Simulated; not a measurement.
# Ca3BrCl3: one candidate of a structure search

The task: take a trial cell of Ca3BrCl3 to zero force and stress.

Method: DFT PBE, scalar-relativistic, plane waves, PAW.

### Step 1. Starting point

It takes space group P6/mmm (No. 191, hexagonal). The conventional cell has a = 6.938 Å, b = 6.938 Å, c = 4.952 Å, α = 90.00°, β = 90.00°, γ = 120.00°. Ca (site symmetry -6m2) is surrounded by 3 Cl at 2.00 Å. Ca (site symmetry 6/mmm) has 2 Br at 2.48 Å in its first shell of neighbours. Around Br (site symmetry 6/mmm) lie 2 Ca at 2.48 Å. Around Cl (site symmetry mmm) lie 2 Ca at 2.00 Å.

Coordinates:

```
Ca Br Cl
1.0
     6.93790    0.00000    0.00000
    -3.46895    6.00840    0.00000
     0.00000    0.00000    4.95222
Ca Br Cl
3 1 3
Direct
  0.33333 0.66667 0.00000
  0.66667 0.33333 0.00000
  0.00000 0.00000 0.50000
  0.00000 0.00000 0.00000
  0.50000 0.00000 0.00000
  0.00000 0.50000 0.00000
  0.50000 0.50000 0.00000
```

Recipe of the guess: random cell by space group and Wyckoff sites (P6/mmm, No. 191). Its size is a rough estimate.

### Step 2. A first look at the guess

File input.yaml:

```yaml
crystal:
  lattice:
    - [6.93790445, 0.0, 0.0]
    - [-3.46895222, 6.0084015, 0.0]
    - [0.0, 0.0, 4.95221549]
  atoms:
    - { symbol: Ca, position: [0.33333333, 0.66666667, 0.0] }
    - { symbol: Ca, position: [0.66666667, 0.33333333, 0.0] }
    - { symbol: Ca, position: [0.0, 0.0, 0.5] }
    - { symbol: Br, position: [0.0, 0.0, 0.0] }
    - { symbol: Cl, position: [0.5, 0.0, 0.0] }
    - { symbol: Cl, position: [0.0, 0.5, 0.0] }
    - { symbol: Cl, position: [0.5, 0.5, 0.0] }
basis:
  ecutwfc: 420
kpoints:
  mp_grid: { grid: [3, 3, 4] }
hamiltonian:
  xc: pbe
scf:
  occupations: { method: gaussian, width: 0.1 }
  lower_state_search: "off"
output:
  forces: true
  stress: true
  eigenvalues: true
```

Launch:

```
dft run input.yaml --threads 1 --pin off --max-ram 2560MiB --backend cpu --events-out ev --progress --plain --runs-dir out
```

What it wrote (excerpt; [...] marks lines left out):

```text
Warning: RAYON_NUM_THREADS=1 ignored (pool sized by the plan → 1); use --threads N
[...]
Pseudopotentials: kind: paw
Pseudopotential: Ca, paw, valence charge 10, recommended cutoff 420 eV (normal), Ca.paw
Pseudopotential: Br, paw, valence charge 7, recommended cutoff 420 eV (normal), Br.paw
Pseudopotential: Cl, paw, valence charge 7, recommended cutoff 420 eV (normal), Cl.paw
Functional definition: PBE
[...]
Crystal: 7 atoms, lattice volume = 206.437 Å³
Basis set: ecut = 420 eV, 4043 PW (Γ), exchange–correlation on 96×96×72 points (8 copies of the dense FFT grid, shifted against one another)
Bands: 36, of which v1, the nominal top of the filled ones, is band 29 counted from 1 (28 counted from 0)
Symmetry: 24 space group operations
[...]
Free energy (F): -11468.273492 eV
[...]
E sigma→0 (E₀):  -11468.260897 eV
Entropy (-TS):   -0.025190 eV (-3.599 meV/atom)
Fermi energy:    6.531011 eV
[...]
--- Forces (eV/Å), atoms counted from 1 ---
  atom   1  Ca    -0.00000000    -0.00000000    -0.00000000
  atom   2  Ca     0.00000000     0.00000000     0.00000000
  atom   3  Ca     0.00000000    -0.00000000    -0.00000000
  atom   4  Br     0.00000000     0.00000000     0.00000000
  atom   5  Cl     0.00000000     0.00000000    -0.00000000
  atom   6  Cl     0.00000000     0.00000000     0.00000000
  atom   7  Cl     0.00000000     0.00000000    -0.00000000
[...]
--- Stress (GPa, compression-positive) ---
       53.333580      -0.000000       0.000000
       -0.000000      53.333580      -0.000000
        0.000000      -0.000000       8.836191
  P = ⅓ Tr σ = 38.5011 GPa (385.011 kbar)
--- Band table (eV; the first three rows and the last of 9) ---
[...]
```

Wall time 10 s (1 thread of AMD EPYC (Zen 3), shared host); peak memory 0.44 GiB.

The probe gives pressure 38.5 GPa, largest force 0.00 eV/Å, gap on this mesh none (metal). A guess like this is first relaxed loosely on the coarse mesh.

[end of part 1 of 3]
